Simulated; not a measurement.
# MnRePt: one geometry, two states

Aim: solve MnRePt (a cell made from a known one by a point change) from each of its saved states, at one geometry and mesh, and see which is lowest and how they differ.

Method: DFT, r2SCAN, with U_eff = 2.66 eV on Mn d, U_eff = 2.54 eV on Re d, spin-orbit coupling, plane waves, PAW.

## (1) The cell

Cell: a = 4.013 Å, b = 4.082 Å, c = 3.930 Å, α = 60.02°, β = 58.53°, γ = 57.79°. First neighbours, in Å: Pt1: 4 Mn at 2.17 to 2.57, 4 Re at 2.23 to 2.56; Re2: 4 Pt at 2.23 to 2.56; Mn3: 4 Pt at 2.17 to 2.57.

Coordinates:

```
CELL_PARAMETERS angstrom
0.07670 2.79311 2.88009
2.82238 0.00764 2.94916
2.75866 2.79845 0.07136
ATOMIC_POSITIONS crystal
Pt 0.25961 0.27184 0.21437
Re 0.95720 0.03824 0.01707
Mn 0.49119 0.49833 0.53558
```

The states: A, Re2 along (0.69, 0.72, 0.03), Mn3 along (-0.70, -0.71, -0.02) (spin-orbit spin); B, Re2 along (-0.02, -0.69, -0.73), Mn3 along (0.02, 0.70, 0.72) (spin-orbit spin). Each run reads its own saved solution as saved_state.

## (2) State A: the run

The input, input.yaml:

```yaml
crystal:
  lattice:
    - [0.076705, 2.793109, 2.880091]
    - [2.82238, 0.007636, 2.949161]
    - [2.758656, 2.798453, 0.07136]
  atoms:
    - { symbol: Pt, position: [0.259611, 0.271842, 0.214374] }
    - { symbol: Re, position: [0.957199, 0.038242, 0.017066], spin: 2, spin_axis: [0.70191, 0.71204, 0.01816] }
    - { symbol: Mn, position: [0.491186, 0.498325, 0.535581], spin: -4.5, spin_axis: [0.70191, 0.71204, 0.01816] }
kpoints:
  mp_grid: { grid: [6, 6, 6], shift: [0.5, 0.0, 0.0] }
magnetization:
  noncollinear: true
  spin_orbit: true
scf:
  occupations: { method: fermi_dirac }
  lower_state_search: "off"
  max_iter: 200
hamiltonian:
  pseudopotentials: { kind: paw_fr }
  xc: r2scan
  hubbard:
    projectors: all-electron-ortho-atomic
    sites:
      - { species: Mn, l: d, u_eff: 2.66 }
      - { species: Re, l: d, u_eff: 2.54 }
basis:
  ecutwfc: 500
  fft_grid_basis: typed
output:
  forces: true
  stress: true
  eigenvalues: true
  bader: true
  populations: true
  elf: true
  write_potential: true
  volumetric_format: npy
  dos:
    e_range: [-12, 8]
    de: 0.05
    projected: { site_lists: { Mn: [Mn], Pt: [Pt], Re: [Re] } }
    method: { smearing: { sigma: 0.1, scheme: gaussian } }
checkpoint:
  read: saved_state
```

Log, cut to the lines that bear on the results:

```text
Warning: RAYON_NUM_THREADS=2 ignored (pool sized by the plan → 2); use --threads N
Pt: projections on atomic orbitals take those of the free atom [Kr 4d10 4f14] 5s2 5p6 5d9 6s1, of charge +0.00 (hamiltonian.pseudopotentials.projection_atoms); the dataset's partial waves leave at most 4.2e-6 of an orbital's norm unspanned inside its sphere
Re: projections on atomic orbitals take those of the free atom [Kr 4d10 4f14] 5s2 5p6 5d5 6s2, of charge +0.00 (hamiltonian.pseudopotentials.projection_atoms); the dataset's partial waves leave at most 2.6e-6 of an orbital's norm unspanned inside its sphere
Mn: projections on atomic orbitals take those of the free atom [Ne] 3s2 3p6 3d5 4s2, of charge +0.00 (hamiltonian.pseudopotentials.projection_atoms); the dataset's partial waves leave at most 9.1e-10 of an orbital's norm unspanned inside its sphere
[...]
Pseudopotentials: kind: paw_fr
Pseudopotential: Pt, paw_fr, valence charge 18, recommended cutoff 500 eV (meta_gga), Pt.paw#standard-fr
Pseudopotential: Re, paw_fr, valence charge 15, recommended cutoff 500 eV (meta_gga), Re.paw#standard-fr
Pseudopotential: Mn, paw_fr, valence charge 15, recommended cutoff 500 eV (meta_gga), Mn.paw#standard-fr
Functional definition: r2SCAN
[...]
Crystal: 3 atoms, lattice volume = 44.216 Å³
Basis set: ecut = 500 eV, 1125 PW (Γ), exchange–correlation on 120×120×120 points (64 copies of the dense FFT grid, shifted against one another)
[...]
  site 2: m = (-2.6271, -2.6657, -0.0692) μB, |m| = 3.7433 μB  (R = 0.89 Å)
Free energy (F): -27263.860934 eV
[...]
E sigma→0 (E₀):  -27263.832538 eV
Entropy (-TS):   -0.056792 eV (-18.931 meV/atom)
Fermi energy:    21.412142 eV
[...]
--- Hubbard shell moments (per corrected site; Tr N, ν in electrons; μ in μ_B) ---
  shell 0: Tr N=6.2707  μ_S=(+0.3880, +0.4039, +0.0140)  μ_L=(-0.0281, +0.0019, -0.0073)  μ=(+0.3599, +0.4058, +0.0068)  ν=0.1836 along (+0.691, +0.719, +0.080)
  shell 1: Tr N=5.4773  μ_S=(-2.9479, -2.9919, -0.0782)  μ_L=(-0.0176, -0.0194, -0.0061)  μ=(-2.9654, -3.0113, -0.0843)  ν=0.0200 along (-0.702, -0.712, -0.019)
--- Forces (eV/Å), atoms counted from 1 ---
  atom   1  Pt     5.44093838     1.36194247    -4.89442810
  atom   2  Re    -3.37459162     2.83349638     2.35586884
  atom   3  Mn    -2.06635718    -4.19546992     2.53852389
[...]
--- Stress (GPa, compression-positive) ---
       63.649572       1.312379     -28.020706
        1.297210      70.224850       4.147184
      -28.036852       4.131196      66.535230
  P = ⅓ Tr σ = 66.8032 GPa (668.032 kbar)
--- Band table (eV; the first three rows and the last of 216) ---
[...]
Occupation matrices written to <dir>
--- Löwdin populations: 3 sites ---
  site symbol       q [e]
     0     Pt     17.7435
     1     Re     15.2708
     2     Mn     14.4170
  spilling = 0.011847 (of n_electrons = 48.000000)
--- Bader charges: 3 sites ---
  site symbol  charge [e]  shift [e]  m_x [muB]  m_y [muB]  m_z [muB]
     0     Pt     -1.2837     0.0016    -0.1361    -0.1347     0.0000
     1     Re      0.3664     0.0008     0.3627     0.3780     0.0130
     2     Mn      0.9173     0.0007    -2.9054    -2.9480    -0.0766
  estimated error of the sums over rays = 6.9e-4 e
```

It took 5 min on 2 threads of an Arm CPU, shared host; peak memory 2.2 GiB.

## (3) State A: levels and charges

States per cell by energy window, from dos.tsv and pdos.tsv (Gaussian smearing of 0.1 eV; eV from the Fermi level):

| from | to | total | Mn d | Pt d | Re d |
| --- | --- | --- | --- | --- | --- |
| -8.0 | -7.0 | 4.61 | 0.72 | 2.55 | 0.80 |
| -7.0 | -6.0 | 4.13 | 0.69 | 2.34 | 0.71 |
| -6.0 | -5.0 | 2.80 | 0.88 | 1.26 | 0.36 |
| -5.0 | -4.0 | 2.01 | 1.03 | 0.36 | 0.35 |
| -4.0 | -3.0 | 2.54 | 0.91 | 0.54 | 0.72 |
| -3.0 | -2.0 | 2.60 | 0.59 | 0.47 | 1.14 |
| -2.0 | -1.0 | 1.71 | 0.21 | 0.27 | 0.90 |
| -1.0 | 0.0 | 1.95 | 0.25 | 0.33 | 1.03 |
| 0.0 | 1.0 | 1.76 | 0.28 | 0.31 | 0.88 |
| 1.0 | 2.0 | 2.88 | 0.56 | 0.42 | 1.46 |
| 2.0 | 3.0 | 1.93 | 0.85 | 0.17 | 0.50 |

By element, from the tables in the log (a charge is positive for electrons lost):

| element | atoms | Bader charge (e) | Bader volume (Å³) | Löwdin charge (e) | Bader moment, size (μB) |
| --- | --- | --- | --- | --- | --- |
| Pt | 1 | -1.28 | 18.2 | +0.26 | 0.19 |
| Re | 1 | +0.37 | 16.2 | -0.27 | 0.52 |
| Mn | 1 | +0.92 | 9.8 | +0.58 | 4.14 |

Löwdin charges rest on a small set of atomic orbitals that misses 1.2 % of the electrons, so they need not add up to the cell's charge and can differ from Bader's even in sign.

The main site moments: Re2 along (0.69, 0.72, 0.03), Mn3 along (-0.70, -0.71, -0.02).

## (4) Run from state B

input.yaml, as its differences from that of step 2:

```diff
@@ -7,4 +7,4 @@
     - { symbol: Pt, position: [0.259611, 0.271842, 0.214374] }
-    - { symbol: Re, position: [0.957199, 0.038242, 0.017066], spin: 2, spin_axis: [0.70191, 0.71204, 0.01816] }
-    - { symbol: Mn, position: [0.491186, 0.498325, 0.535581], spin: -4.5, spin_axis: [0.70191, 0.71204, 0.01816] }
+    - { symbol: Re, position: [0.957199, 0.038242, 0.017066], spin: 2, spin_axis: [0.01912, 0.69606, 0.71773] }
+    - { symbol: Mn, position: [0.491186, 0.498325, 0.535581], spin: 4.5, spin_axis: [0.01912, 0.69606, 0.71773] }
 kpoints:
```

Log, cut to the lines that bear on the results:

```text
Warning: RAYON_NUM_THREADS=2 ignored (pool sized by the plan → 2); use --threads N
Pt: projections on atomic orbitals take those of the free atom [Kr 4d10 4f14] 5s2 5p6 5d9 6s1, of charge +0.00 (hamiltonian.pseudopotentials.projection_atoms); the dataset's partial waves leave at most 4.2e-6 of an orbital's norm unspanned inside its sphere
Re: projections on atomic orbitals take those of the free atom [Kr 4d10 4f14] 5s2 5p6 5d5 6s2, of charge +0.00 (hamiltonian.pseudopotentials.projection_atoms); the dataset's partial waves leave at most 2.6e-6 of an orbital's norm unspanned inside its sphere
Mn: projections on atomic orbitals take those of the free atom [Ne] 3s2 3p6 3d5 4s2, of charge +0.00 (hamiltonian.pseudopotentials.projection_atoms); the dataset's partial waves leave at most 9.1e-10 of an orbital's norm unspanned inside its sphere
[...]
[... 1 set-up line as earlier in the session ...]
[...]
--- Forces (eV/Å), atoms counted from 1 ---
  atom   1  Pt     5.41761496     1.35919505    -4.91416374
  atom   2  Re    -3.36861051     2.83440678     2.38177601
  atom   3  Mn    -2.04900475    -4.19360806     2.53236899
[...]
--- Stress (GPa, compression-positive) ---
       63.506254       1.277001     -27.992869
        1.282271      70.239859       4.186247
      -27.987523       4.183363      66.602945
  P = ⅓ Tr σ = 66.7830 GPa (667.830 kbar)
--- Band table (eV; the first three rows and the last of 216) ---
[...]
Occupation matrices written to <dir>
--- Löwdin populations: 3 sites ---
  site symbol       q [e]
     0     Pt     17.7431
     1     Re     15.2691
     2     Mn     14.4185
  spilling = 0.011860 (of n_electrons = 48.000000)
--- Bader charges: 3 sites ---
  site symbol  charge [e]  shift [e]  m_x [muB]  m_y [muB]  m_z [muB]
     0     Pt     -1.2839     0.0016     0.0043     0.1317     0.1319
     1     Re      0.3670     0.0008    -0.0097    -0.3512    -0.3709
     2     Mn      0.9169     0.0007     0.0800     2.8798     2.9694
  estimated error of the sums over rays = 6.8e-4 e
```

It took 5.1 min on 2 threads of an Arm CPU, shared host; peak memory 2.2 GiB.

## (5) State B: levels and charges

Counts of states in windows (eV from the Fermi level; Gaussian smearing of 0.1 eV), total and projected:

| from | to | total | Mn d | Pt d | Re d |
| --- | --- | --- | --- | --- | --- |
| -8.0 | -7.0 | 4.60 | 0.72 | 2.54 | 0.80 |
| -7.0 | -6.0 | 4.11 | 0.70 | 2.33 | 0.69 |
| -6.0 | -5.0 | 2.83 | 0.89 | 1.26 | 0.37 |
| -5.0 | -4.0 | 2.02 | 1.03 | 0.37 | 0.35 |
| -4.0 | -3.0 | 2.54 | 0.90 | 0.54 | 0.72 |
| -3.0 | -2.0 | 2.59 | 0.59 | 0.46 | 1.14 |
| -2.0 | -1.0 | 1.72 | 0.21 | 0.28 | 0.91 |
| -1.0 | 0.0 | 1.93 | 0.25 | 0.32 | 1.01 |
| 0.0 | 1.0 | 1.80 | 0.28 | 0.31 | 0.90 |
| 1.0 | 2.0 | 2.85 | 0.55 | 0.42 | 1.45 |
| 2.0 | 3.0 | 1.93 | 0.86 | 0.17 | 0.50 |

Gathered by element (positive charge: electrons given up):

| element | atoms | Bader charge (e) | Bader volume (Å³) | Löwdin charge (e) | Bader moment, size (μB) |
| --- | --- | --- | --- | --- | --- |
| Pt | 1 | -1.28 | 18.2 | +0.26 | 0.19 |
| Re | 1 | +0.37 | 16.2 | -0.27 | 0.51 |
| Mn | 1 | +0.92 | 9.8 | +0.58 | 4.14 |

Löwdin charges rest on a small set of atomic orbitals that misses 1.2 % of the electrons, so they need not add up to the cell's charge and can differ from Bader's even in sign.

The main site moments: Re2 along (-0.02, -0.69, -0.73), Mn3 along (0.02, 0.70, 0.72).

## (6) Results

| state | free energy (meV/atom) | largest site moment (μB) | size of the net moment (μB/cell) | gap (eV) | pressure (GPa) | largest force (eV/Å) | SCF cycles |
| --- | --- | --- | --- | --- | --- | --- | --- |
| A | 1.8 | 3.80 | 3.81 | metal | 66.8 | 7.44 | 9 |
| B | 0.0 | 3.79 | 3.81 | metal | 66.8 | 7.44 | 9 |

State B wins by 1.8 meV per atom over A. The atoms are far from rest (forces to 7.4 eV/Å), so order and character hold for this geometry alone. Every run converged, so convergence alone does not show that a state is the lowest.

Limits of this run: the k mesh is coarse for a cell without a gap; atoms or cell far from equilibrium.
